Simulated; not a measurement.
# Nb3O: lattice vibrations and screening

The task, for Nb3O: relax the cell, compute its response, relax to small forces and stress and get the zone-centre modes.

Program: an electronic-structure code. Level of theory: DFT PBE, scalar-relativistic, plane waves, PAW. These are calculated values, not measurements.

1 further run of the same task is left out (set aside as unsound or not needed). Runs told in other sessions of the task aren't counted.

## (1) The starting structure

Symmetry: Pm-3n, No. 223, cubic system. Conventional cell: a = 4.780 Å, b = 4.780 Å, c = 4.780 Å, α = 90.00°, β = 90.00°, γ = 90.00°. Around Nb (site symmetry -4m2) lie 2 Nb at 2.39 Å and 4 O at 2.67 Å. Around O (site symmetry m-3) lie 12 Nb at 2.67 Å.

Coordinates:

```cif
data_structure
_symmetry_space_group_name_H-M 'P 1'
_symmetry_Int_Tables_number 1
_cell_length_a 4.7800
_cell_length_b 4.7800
_cell_length_c 4.7800
_cell_angle_alpha 90.000
_cell_angle_beta 90.000
_cell_angle_gamma 90.000
_cell_volume 109.21
loop_
_atom_site_label
_atom_site_type_symbol
_atom_site_fract_x
_atom_site_fract_y
_atom_site_fract_z
_atom_site_occupancy
Nb1 Nb 0.25000 0.00000 0.50000 1
Nb2 Nb 0.50000 0.75000 0.00000 1
Nb3 Nb 0.75000 0.00000 0.50000 1
Nb4 Nb 0.50000 0.25000 0.00000 1
Nb5 Nb 0.00000 0.50000 0.75000 1
Nb6 Nb 0.00000 0.50000 0.25000 1
O1 O 0.00000 0.00000 0.00000 1
O2 O 0.50000 0.50000 0.50000 1
```

The cell was made up by rule, so the compound may not exist in this form.

## (2) Quick check of gap, pressure and forces

input.yaml reads:

```yaml
crystal:
  lattice:
    - [4.7799942857, 0.0, 0.0]
    - [0.0, 4.7799942857, 0.0]
    - [0.0, 0.0, 4.7799942857]
  atoms:
    - { symbol: Nb, position: [0.25, 0.0, 0.5] }
    - { symbol: Nb, position: [0.5, 0.75, 0.0] }
    - { symbol: Nb, position: [0.75, 0.0, 0.5] }
    - { symbol: Nb, position: [0.5, 0.25, 0.0] }
    - { symbol: Nb, position: [0.0, 0.5, 0.75] }
    - { symbol: Nb, position: [0.0, 0.5, 0.25] }
    - { symbol: O, position: [0.0, 0.0, 0.0] }
    - { symbol: O, position: [0.5, 0.5, 0.5] }
basis:
  ecutwfc: 420
kpoints:
  mp_grid: { grid: [4, 4, 4] }
hamiltonian:
  xc: pbe
scf:
  occupations: { method: gaussian, width: 0.1 }
output:
  forces: true
  stress: true
  eigenvalues: true
```

The run is started by

```sh
$ dft run input.yaml --threads 2 --pin off --max-ram 6144MiB --backend cpu --events-out ev --progress --plain --runs-dir out
```

The program printed, shortened:

```text
[...]
SCF converged after 6 iterations
Free energy (F): -28441.361606 eV
[...]
E sigma→0 (E₀):  -28441.351468 eV
Entropy (-TS):   -0.020277 eV (-2.535 meV/atom)
Fermi energy:    19.890487 eV
[...]
--- Forces (eV/Å), atoms counted from 1 ---
  atom   1  Nb     0.00000000    -0.00000000     0.00000000
  atom   2  Nb     0.00000000     0.00000000     0.00000000
  atom   3  Nb     0.00000000     0.00000000     0.00000000
  atom   4  Nb    -0.00000000    -0.00000000     0.00000000
  atom   5  Nb     0.00000000     0.00000000    -0.00000000
  atom   6  Nb     0.00000000    -0.00000000     0.00000000
  atom   7  O      0.00000000     0.00000000    -0.00000000
  atom   8  O      0.00000000    -0.00000000    -0.00000000
[...]
--- Stress (GPa, compression-positive) ---
       22.985045      -0.000000       0.000000
        0.000000      22.985045      -0.000000
        0.000000       0.000000      22.985045
  P = ⅓ Tr σ = 22.9850 GPa (229.850 kbar)
--- Band table (eV; the first three rows and the last of 10) ---
[...]
```

Run time: 1.3 s. Hardware: 2 threads of Arm Neoverse V2, shared host; peak memory 0.38 GiB.

From the probe: pressure 23.0 GPa, largest force 0.00 eV/Å, gap on this mesh none (metal). Stress or forces are large, so a loose relaxation on a coarse mesh comes first.

## (3) Coarse relaxation

Changes to input.yaml since step 2:

```diff
@@ -26 +26,6 @@
   eigenvalues: true
+relax:
+  adjacent_minimum: "off"
+  f_tol: 0.05
+  max_steps: 80
+  cell: { stress_tol: 0.5 }
```

The run is started by

```sh
$ dft run input.yaml --threads 2 --pin off --max-ram 6144MiB --backend cpu --events-out ev --progress --plain --runs-dir out
```

The program printed:

```text
Warning: RAYON_NUM_THREADS=2 ignored (pool sized by the plan → 2); use --threads N
Engine: dft, aarch64-unknown-linux-gnu
Pseudopotentials: kind: paw
Pseudopotential: Nb, paw, valence charge 13, recommended cutoff 420 eV (normal), Nb.paw
Pseudopotential: O, paw, valence charge 6, recommended cutoff 420 eV (normal), O.paw
Functional definition: PBE
  parameter kappa = 0.804
  parameter beta = 0.06672455060314922
  exchange = pbe_x(kappa = kappa, mu = beta*pi^2/3)
  correlation = pbe_c(beta = beta)
Crystal: 8 atoms, lattice volume = 109.215 Å³
Basis set: ecut = 420 eV, 2103 PW (Γ), exchange–correlation on 64×64×64 points (8 copies of the dense FFT grid, shifted against one another)
Bands: 54, of which v1, the nominal top of the filled ones, is band 45 counted from 1 (44 counted from 0)
Symmetry: 48 space group operations
Space group: Pm-3n (ITA 223), of the structure as read, at distance tolerance 4.8e-5 Å
k-points: 10 of 64
Non-local potential: Nb, projectors of the file, l = 0: 3, l = 1: 2, l = 2: 2, l = 3: 1
Non-local potential: O, projectors of the file, l = 0: 2, l = 1: 2, l = 2: 1
PAW form: soft (Blöchl's): semilocal exchange-correlation on the pseudo side does not see the compensation charge
PAW one-centre angular grid: Nb, 590 points (default); XC on 64 Gauss nodes
PAW one-centre angular grid: O, 110 points (default); XC on 64 Gauss nodes
Initial density: superposition of atomic densities (neutral atoms: chi_scale 0, normalization atom), corrected by the library's trained network
Initial wavefunctions: pseudopotential atomic-orbital guess
Functional: x = pbe(κ = 0.804, μ = 0.2195149727645171), c = pbe(β = 0.06672455060314922)
SCF iter   1: F=—  HF=-28441.405723 eV  |F-HF|=—  |Δ(HF+E_count)|=         —  Δρ=1.37e-2  dr2=1.57e-1  ethr=1.77e-3  ⟨swp⟩=4.9  Hψ=2027  notcnv=0
preconditioner: auto → Resta (q_TF=auto, 2.642 Å⁻¹)  ε∞=14.7  [insulator: Δε(μ)=0.202 eV  Ē_g=6.229 eV  σ=0.100 eV  W_gap=0.84  n_scr=32 (ndim 8)  ℏωp=23.0 eV  f_vac=0.000  D(μ)=4.02/eV (n_scr^D=26)  ε∞_Penn≈14.7]
SCF iter   2: F=—  HF=-28441.372745 eV  |F-HF|=—  |Δ(HF+E_count)|=   3.30e-2  Δρ=6.78e-3  dr2=3.86e-2  ethr=1.74e-4  ⟨swp⟩=1.2  Hψ=632  notcnv=0
SCF iter   3: F=—  HF=-28441.361616 eV  |F-HF|=—  |Δ(HF+E_count)|=   1.11e-2  Δρ=1.22e-3  dr2=1.39e-3  ethr=4.29e-5  ⟨swp⟩=2.1  Hψ=710  notcnv=0
SCF iter   4: F=—  HF=-28441.361298 eV  |F-HF|=—  |Δ(HF+E_count)|=   3.18e-4  Δρ=1.94e-4  dr2=2.11e-5  ethr=1.54e-6  ⟨swp⟩=2.7  Hψ=913  notcnv=0
SCF iter   5: F=—  HF=-28441.361606 eV  |F-HF|=—  |Δ(HF+E_count)|=   3.08e-4  Δρ=2.11e-5  dr2=2.88e-7  ethr=2.35e-8  ⟨swp⟩=2.1  Hψ=762  notcnv=0  defer=4
SCF iter   6: F=-28441.361606 eV  HF=-28441.361606 eV  |F-HF|=1.67e-9  |Δ(HF+E_count)|=   7.54e-8  Δρ=3.44e-6  dr2=6.28e-9  ethr=1.11e-10  ⟨swp⟩=9.2  Hψ=2004  notcnv=0
SCF 1 converged in 6 iterations: F = -28441.361606 eV  dr2 = 6.28e-9
relax step   1: F+E_penalty+E_count = -28441.36160612 eV  Δ(F+E_penalty+E_count) = +0.000e0 eV  max|allowed force component| = 3.007e-17 eV/Å  Δτ_max = 0.0000 Å  P = +22.985 GPa  Ω = 109.215 Å³  (6 SCF iters, dr2 threshold 1.00e-7 eV, accepted)
Crystal: 8 atoms, lattice volume = 126.403 Å³
Basis set: ecut = 420 eV, 2517 PW (Γ), exchange–correlation on 64×64×64 points (8 copies of the dense FFT grid, shifted against one another)
Initial density: handed on by an earlier stage of this run
Initial wavefunctions: those handed on with the density
iter 1 solved again at ethr=1.91e-3 eV; its pass at ethr=3.10e-3 eV (dr2=1.72e0 eV) is discarded
SCF iter   1: F=—  HF=-28442.413905 eV  |F-HF|=—  |Δ(HF+E_count)|=         —  Δρ=2.81e-2  dr2=1.71e0  ethr=1.91e-3  ⟨swp⟩=1.0  Hψ=2481  notcnv=0
preconditioner: auto → Kerker (q_TF=auto, 2.578 Å⁻¹)  [metal: Δε(μ)=0.093 eV  Ē_g=5.682 eV  σ=0.100 eV  W_gap=0.45  n_scr=32 (ndim 8)  ℏωp=21.4 eV  f_vac=0.000  D(μ)=4.77/eV (n_scr^D=32)]
SCF iter   2: F=—  HF=-28442.207940 eV  |F-HF|=—  |Δ(HF+E_count)|=   2.06e-1  Δρ=1.20e-2  dr2=4.38e-1  ethr=1.90e-3  ⟨swp⟩=2.0  Hψ=693  notcnv=0
SCF iter   3: F=—  HF=-28442.116566 eV  |F-HF|=—  |Δ(HF+E_count)|=   9.14e-2  Δρ=3.14e-3  dr2=2.66e-2  ethr=4.87e-4  ⟨swp⟩=2.0  Hψ=679  notcnv=0  defer=9
SCF iter   4: F=—  HF=-28442.108796 eV  |F-HF|=—  |Δ(HF+E_count)|=   7.77e-3  Δρ=7.58e-4  dr2=6.00e-4  ethr=2.96e-5  ⟨swp⟩=2.0  Hψ=712  notcnv=0  defer=9
SCF iter   5: F=—  HF=-28442.109561 eV  |F-HF|=—  |Δ(HF+E_count)|=   7.64e-4  Δρ=1.06e-4  dr2=7.25e-6  ethr=6.66e-7  ⟨swp⟩=2.1  Hψ=749  notcnv=0  defer=9
SCF iter   6: F=-28442.109566 eV  HF=-28442.109566 eV  |F-HF|=3.22e-7  |Δ(HF+E_count)|=   5.28e-6  Δρ=2.22e-5  dr2=6.06e-7  ethr=8.89e-10  ⟨swp⟩=9.0  Hψ=2329  notcnv=0
SCF 2 converged in 6 iterations: F = -28442.109566 eV  dr2 = 6.06e-7
relax step   2: F+E_penalty+E_count = -28442.10956572 eV  Δ(F+E_penalty+E_count) = -7.480e-1 eV  max|allowed force component| = 8.562e-17 eV/Å  Δτ_max = 0.0000 Å  P = -5.326 GPa  Ω = 126.403 Å³  energy of the carried Pulay correction = -2.572e-2 eV  (6 SCF iters, dr2 threshold 8.00e-7 eV, accepted)
Crystal: 8 atoms, lattice volume = 122.769 Å³
Basis set: ecut = 420 eV, 2373 PW (Γ), exchange–correlation on 64×64×64 points (8 copies of the dense FFT grid, shifted against one another)
iter 1 solved again at ethr=7.51e-5 eV; its pass at ethr=3.10e-3 eV (dr2=6.76e-2 eV) is discarded
SCF iter   1: F=—  HF=-28442.196119 eV  |F-HF|=—  |Δ(HF+E_count)|=         —  Δρ=5.67e-3  dr2=6.58e-2  ethr=7.51e-5  ⟨swp⟩=1.0  Hψ=2411  notcnv=0
preconditioner: auto → Kerker (q_TF=auto, 2.591 Å⁻¹)  [metal: Δε(μ)=0.064 eV  Ē_g=5.602 eV  σ=0.100 eV  W_gap=0.32  n_scr=32 (ndim 8)  ℏωp=21.7 eV  f_vac=0.000  D(μ)=3.13/eV (n_scr^D=18)]
SCF iter   2: F=—  HF=-28442.188684 eV  |F-HF|=—  |Δ(HF+E_count)|=   7.44e-3  Δρ=2.44e-3  dr2=1.64e-2  ethr=7.31e-5  ⟨swp⟩=1.5  Hψ=569  notcnv=0
SCF iter   3: F=—  HF=-28442.185550 eV  |F-HF|=—  |Δ(HF+E_count)|=   3.13e-3  Δρ=5.97e-4  dr2=9.28e-4  ethr=1.83e-5  ⟨swp⟩=1.9  Hψ=652  notcnv=0
SCF iter   4: F=—  HF=-28442.185275 eV  |F-HF|=—  |Δ(HF+E_count)|=   2.75e-4  Δρ=1.27e-4  dr2=1.45e-5  ethr=1.03e-6  ⟨swp⟩=2.0  Hψ=734  notcnv=0
SCF iter   5: F=—  HF=-28442.185976 eV  |F-HF|=—  |Δ(HF+E_count)|=   7.01e-4  Δρ=2.13e-5  dr2=3.90e-7  ethr=8.89e-10  ⟨swp⟩=4.8  Hψ=2504  notcnv=0
SCF iter   6: F=-28442.185976 eV  HF=-28442.185976 eV  |F-HF|=1.79e-9  |Δ(HF+E_count)|=   7.76e-8  Δρ=2.61e-6  dr2=3.68e-9  ethr=4.33e-10  ⟨swp⟩=2.0  Hψ=1720  notcnv=0
SCF 3 converged in 6 iterations: F = -28442.185976 eV  dr2 = 3.68e-9
relax step   3: F+E_penalty+E_count = -28442.18597623 eV  Δ(F+E_penalty+E_count) = -7.641e-2 eV  max|allowed force component| = 3.827e-17 eV/Å  Δτ_max = 0.0000 Å  P = -0.850 GPa  Ω = 122.769 Å³  energy of the carried Pulay correction = -2.060e-2 eV  (6 SCF iters, dr2 threshold 8.00e-7 eV, accepted)
Crystal: 8 atoms, lattice volume = 122.147 Å³
iter 1 solved again at ethr=2.18e-6 eV; its pass at ethr=3.10e-3 eV (dr2=1.96e-3 eV) is discarded
SCF iter   1: F=—  HF=-28442.188197 eV  |F-HF|=—  |Δ(HF+E_count)|=         —  Δρ=9.78e-4  dr2=1.95e-3  ethr=2.18e-6  ⟨swp⟩=2.0  Hψ=2273  notcnv=0
preconditioner: auto → Kerker (q_TF=auto, 2.593 Å⁻¹)  [metal: Δε(μ)=0.079 eV  Ē_g=5.654 eV  σ=0.100 eV  W_gap=0.39  n_scr=32 (ndim 8)  ℏωp=21.8 eV  f_vac=0.000  D(μ)=3.15/eV (n_scr^D=18)]
SCF iter   2: F=—  HF=-28442.187971 eV  |F-HF|=—  |Δ(HF+E_count)|=   2.26e-4  Δρ=4.22e-4  dr2=4.94e-4  ethr=2.17e-6  ⟨swp⟩=1.5  Hψ=557  notcnv=0
SCF iter   3: F=—  HF=-28442.188562 eV  |F-HF|=—  |Δ(HF+E_count)|=   5.90e-4  Δρ=1.05e-4  dr2=2.80e-5  ethr=5.48e-7  ⟨swp⟩=2.0  Hψ=652  notcnv=0
iter 4 did not close the SCF: its close was put off for the readings that it lacked (scf_convergence_deferred on its scf_iter line)
SCF iter   4: F=-28442.188553 eV  HF=-28442.188553 eV  |F-HF|=1.10e-9  |Δ(HF+E_count)|=   8.35e-6  Δρ=2.21e-5  dr2=4.39e-7  ethr=3.11e-8  ⟨swp⟩=2.0  Hψ=734  notcnv=0
iter 5 did not close the SCF: its close was put off for the readings that it lacked (scf_convergence_deferred on its scf_iter line)
SCF iter   5: F=-28442.188554 eV  HF=-28442.188554 eV  |F-HF|=2.12e-9  |Δ(HF+E_count)|=   6.57e-8  Δρ=3.77e-6  dr2=1.25e-8  ethr=4.88e-10  ⟨swp⟩=2.1  Hψ=777  notcnv=0
SCF iter   6: F=-28442.188554 eV  HF=-28442.188554 eV  |F-HF|=6.55e-11  |Δ(HF+E_count)|=   3.63e-9  Δρ=4.74e-7  dr2=1.37e-10  ethr=1.39e-11  ⟨swp⟩=1.1  Hψ=1499  notcnv=0
SCF 4 converged in 6 iterations: F = -28442.188554 eV  dr2 = 1.37e-10
relax step   4: F+E_penalty+E_count = -28442.18855353 eV  Δ(F+E_penalty+E_count) = -2.577e-3 eV  max|allowed force component| = 7.636e-17 eV/Å  Δτ_max = 0.0000 Å  P = -0.015 GPa  Ω = 122.147 Å³  energy of the carried Pulay correction = -1.971e-2 eV  (6 SCF iters, dr2 threshold 8.00e-7 eV, accepted)
Basis set: ecut = 420 eV, 2373 PW (Γ), exchange–correlation on 72×72×72 points (8 copies of the dense FFT grid, shifted against one another)
Initial wavefunctions: pseudopotential atomic-orbital guess (no wavefunctions were taken with the density)
iter 1 solved again at ethr=1.99e-7 eV; its pass at ethr=3.10e-3 eV (dr2=1.79e-4 eV) is discarded
SCF iter   1: F=—  HF=-28442.222449 eV  |F-HF|=—  |Δ(HF+E_count)|=         —  Δρ=8.32e-4  dr2=1.79e-4  ethr=1.99e-7  ⟨swp⟩=3.1  Hψ=3235  notcnv=0
preconditioner: auto → Kerker (q_TF=auto, 2.593 Å⁻¹)  [metal: Δε(μ)=0.081 eV  Ē_g=5.660 eV  σ=0.100 eV  W_gap=0.39  n_scr=32 (ndim 8)  ℏωp=21.8 eV  f_vac=0.000  D(μ)=3.16/eV (n_scr^D=18)]
SCF iter   2: F=—  HF=-28442.222557 eV  |F-HF|=—  |Δ(HF+E_count)|=   1.08e-4  Δρ=3.86e-4  dr2=2.32e-5  ethr=1.99e-7  ⟨swp⟩=2.0  Hψ=710  notcnv=0
SCF iter   3: F=—  HF=-28442.222512 eV  |F-HF|=—  |Δ(HF+E_count)|=   4.48e-5  Δρ=7.67e-5  dr2=1.85e-6  ethr=2.57e-8  ⟨swp⟩=2.0  Hψ=728  notcnv=0
SCF iter   4: F=—  HF=-28442.222518 eV  |F-HF|=—  |Δ(HF+E_count)|=   5.95e-6  Δρ=3.63e-6  dr2=5.47e-9  ethr=2.05e-9  ⟨swp⟩=2.0  Hψ=710  notcnv=0
iter 5 did not close the SCF: its close was put off for the readings that it lacked (scf_convergence_deferred on its scf_iter line)
SCF iter   5: F=-28442.222518 eV  HF=-28442.222518 eV  |F-HF|=4.37e-11  |Δ(HF+E_count)|=   4.50e-9  Δρ=6.76e-7  dr2=3.90e-10  ethr=6.08e-12  ⟨swp⟩=2.0  Hψ=755  notcnv=0
SCF iter   6: F=-28442.222518 eV  HF=-28442.222518 eV  |F-HF|=7.28e-12  |Δ(HF+E_count)|=  1.24e-10  Δρ=8.60e-8  dr2=6.30e-12  ethr=1.00e-12  ⟨swp⟩=2.5  Hψ=1584  notcnv=0
SCF 5 converged in 6 iterations: F = -28442.222518 eV  dr2 = 6.30e-12
relax step   5: F+E_penalty+E_count = -28442.22251774 eV  Δ(F+E_penalty+E_count) = -3.396e-2 eV  max|allowed force component| = 9.255e-17 eV/Å  Δτ_max = 0.0000 Å  P = +0.366 GPa  Ω = 122.147 Å³  stress off target by 3.66e-1 GPa  SCF on the basis re-selected at this cell (its energy is not comparable with the rows above)  (6 SCF iters)
basis re-selected at this cell: Δ(F+E_penalty+E_count) = -3.396e-2 eV, ΔP = +0.381 GPa vs the last step (what re-selecting the basis moved, of the pressure what is left beyond the Pulay correction that the steps carried, after the strain that the cell walked since its last selection, with what the two solves' SCF thresholds leave and, on support functions, any second-order correction that the steps lacked; it is no measure of the basis error at this ecutwfc). The dense FFT grid was sized anew with the basis: this SCF ran on 36×36×36 points, the steps before it on 32×32×32, so part of this shift can come from that change (see relax.cell in the input reference). This SCF's stress stands 3.66e-1 GPa from its target on what of the cell is left free (relax.cell.stress_tol is 5.00e-1 GPa) and its largest allowed force component is 9.26e-17 eV/Å (relax.f_tol is 5.00e-2 eV/Å): within both
SCF converged after 6 iterations
Free energy (F): -28442.222518 eV
Harris-Foulkes:  -28442.222518 eV  (|F-HF|=7.28e-12)
Internal energy: -28442.206730 eV  (E = F + TS)
E sigma→0 (E₀):  -28442.214624 eV
Entropy (-TS):   -0.015787 eV (-1.973 meV/atom)
Fermi energy:    17.364087 eV
--- Per-component energies (eV) ---
  E_band       = -400.580658
  E_kinetic    = 2720.165713
  E_local      = -4736.586658  (includes V_loc(G=0)·N_el)
  E_nonlocal   = 825.166770
  E_hartree    = 1487.023457
  E_xc         = -1200.454668
  E_vxc        = -1465.785626  (∫ρ·V_xc dr)
  E_paw        = -18756.656159  (= ΣΔE_a)
  E_vpaw       = -717.592210  (= ΣTr[D̂ρ^β])
  E_aug_tail   = 0.004496  (compensation charges beyond the density's cutoff)
  E_ewald      = -8780.869682
  E_smearing   = -0.015787  (= −TS)
  E_closure    = 0.000000  (closes the sum)
  Σ components = -28442.222518   (vs F -28442.222518, Δ=0.00e0)
--- Forces (eV/Å), atoms counted from 1 ---
  atom   1  Nb    -0.00000000     0.00000000     0.00000000
  atom   2  Nb    -0.00000000    -0.00000000    -0.00000000
  atom   3  Nb     0.00000000    -0.00000000    -0.00000000
  atom   4  Nb     0.00000000     0.00000000     0.00000000
  atom   5  Nb    -0.00000000     0.00000000     0.00000000
  atom   6  Nb     0.00000000    -0.00000000    -0.00000000
  atom   7  O      0.00000000     0.00000000     0.00000000
  atom   8  O      0.00000000    -0.00000000    -0.00000000
  max |Σ_I F_I| component: 3.67e-17 eV/Å
--- Stress (GPa, compression-positive) ---
        0.366013      -0.000000      -0.000000
       -0.000000       0.366013      -0.000000
       -0.000000      -0.000000       0.366013
  P = ⅓ Tr σ = 0.3660 GPa (3.660 kbar)
--- Band table (eV; the first three rows and the last of 10) ---
  k-point 0: bands = ["-37.8113", "-37.6541", "-37.6541", "-37.2396", "-37.2396", "-37.2396", "-15.2418", "-15.2418", "-14.9765", "-14.0871", "-14.0871", "-14.0871", "-13.4604", "-13.4604", "-13.4604", "-13.4079", "-13.4079", "-13.4079", "-13.2589", "-13.2589", "-13.2589", "-12.3440", "-12.3440", "-12.3440", "-1.3746", "-1.2841", "11.8993", "11.8993", "11.8993", "11.9823", "11.9823", "11.9823", "12.9985", "13.7812", "13.7812", "14.1834", "14.1834", "14.1834", "14.4380", "15.3364", "16.4421", "16.4421", "16.4421", "16.8961", "16.8961", "17.2914", "17.8674", "17.8674", "17.8674", "19.6767", "19.6767", "19.6767", "20.1373", "20.1373"]
  k-point 1: bands = ["-37.7782", "-37.6719", "-37.6064", "-37.3087", "-37.2396", "-37.2396", "-15.2269", "-15.1451", "-14.7442", "-14.0781", "-14.0781", "-13.9744", "-13.5360", "-13.5360", "-13.5016", "-13.4314", "-13.3140", "-13.3140", "-13.2889", "-13.2873", "-13.2873", "-12.8032", "-12.3452", "-12.3452", "-1.3394", "-1.2811", "11.4482", "11.9687", "11.9687", "12.0011", "12.1158", "12.1158", "13.4468", "13.9331", "14.2117", "14.3173", "14.3256", "14.3256", "15.1751", "15.5575", "16.0626", "16.0626", "16.3396", "16.3756", "16.6414", "17.7127", "17.7570", "18.0498", "18.0498", "19.3791", "19.5848", "19.5848", "19.9421", "19.9421"]
  k-point 2: bands = ["-37.7186", "-37.7186", "-37.4670", "-37.4670", "-37.2396", "-37.2396", "-15.1842", "-15.1842", "-14.0705", "-14.0705", "-13.8391", "-13.8391", "-13.7214", "-13.7214", "-13.5591", "-13.5591", "-13.3606", "-13.3606", "-13.3355", "-13.3355", "-13.2511", "-13.2511", "-12.3464", "-12.3464", "-1.2913", "-1.2913", "11.4989", "11.4989", "12.0157", "12.0157", "12.2850", "12.2850", "14.0450", "14.0450", "14.5280", "14.5280", "14.5518", "14.5518", "15.6966", "15.6966", "15.8259", "15.8259", "16.0448", "16.0448", "17.3720", "17.3720", "18.2993", "18.2993", "18.5508", "18.5508", "18.8904", "18.8904", "19.8527", "19.8527"]
  k-point 9: bands = ["-37.4791", "-37.4791", "-37.4791", "-37.4791", "-37.4791", "-37.4791", "-13.9666", "-13.9666", "-13.9421", "-13.9421", "-13.9421", "-13.9421", "-13.9421", "-13.9421", "-13.4560", "-13.4560", "-13.4560", "-13.4560", "-13.4560", "-13.4560", "-13.3518", "-13.3518", "-13.3518", "-13.3518", "-1.2220", "-1.2220", "12.0996", "12.0996", "12.0996", "12.0996", "12.0996", "12.0996", "15.0833", "15.0833", "15.0833", "15.0833", "15.0833", "15.0833", "16.6325", "16.6325", "16.6325", "16.6325", "16.6325", "16.6325", "17.1040", "17.1040", "17.1040", "17.1040", "17.8364", "17.8364", "18.8002", "18.8002", "18.8002", "18.8002"]
--- Relaxed structure (4 steps of the walk, 4 accepted, 1 SCFs on fresh bases) ---
  F+E_penalty+E_count = -28442.22251774 eV   max|allowed force component| = 9.255e-17 eV/Å   (the final SCF, on the basis selected at the relaxed cell)
  cell:  # Å, volume = 122.1474 Å³
    - [4.961672361216729, -3.378402110779276e-33, 5.1358131850326295e-34]
    - [-3.378402110779276e-33, 4.961672361216729, 6.419766481290787e-35]
    - [-1.9259299443872362e-33, 6.419766481290787e-35, 4.961672361216729]
  atoms:
    - { symbol: Nb, position: [0.25, -2.7984996315196345e-34, 0.5] }
    - { symbol: Nb, position: [0.5, 0.7499999999999999, 1.2748472802348443e-35] }
    - { symbol: Nb, position: [0.7499999999999999, -3.151049990498159e-34, 0.5] }
    - { symbol: Nb, position: [0.5, 0.25, -1.4112506929348682e-35] }
    - { symbol: Nb, position: [8.661616706451546e-35, 0.5, 0.7499999999999999] }
    - { symbol: Nb, position: [8.325854459805341e-35, 0.5, 0.25] }
    - { symbol: O, position: [-1.3525447626228186e-33, 2.915754103590618e-34, -6.825416920105066e-35] }
    - { symbol: O, position: [0.5, 0.5, 0.5] }
```

Wall time 8 s (2 threads of Arm Neoverse V2, shared host); peak memory 0.42 GiB.

Step by step:

```csv
step,E - E(step 1) (eV/cell),largest force component (eV/Å),pressure (GPa),volume (Å³)
1,0.0000,0.0000,22.99,109.21
2,-0.7480,0.0000,-5.33,126.40
3,-0.8244,0.0000,-0.85,122.77
4,-0.8269,0.0000,-0.02,122.15
5,-0.8609,0.0000,0.37,122.15
```

Step 1 is the start. Step 5 repeats the geometry before it on a plane-wave basis chosen anew for that cell, so its energy need not be comparable with the rows above.

|  | before | after | change |
| --- | --- | --- | --- |
| a (Å) | 4.780 | 4.962 | +3.8 % |
| b (Å) | 4.780 | 4.962 | +3.8 % |
| c (Å) | 4.780 | 4.962 | +3.8 % |
| volume (Å³/atom) | 13.65 | 15.27 | +11.8 % |
| shortest distance (Å) | 2.390 | 2.481 | +3.8 % |
| space group (0.01 Å) | Pm-3n | Pm-3n | same |

Forces and stress were held to the start's 48 operations: a distortion of lower symmetry was not tested.

(Continued in part 2 of 4.)
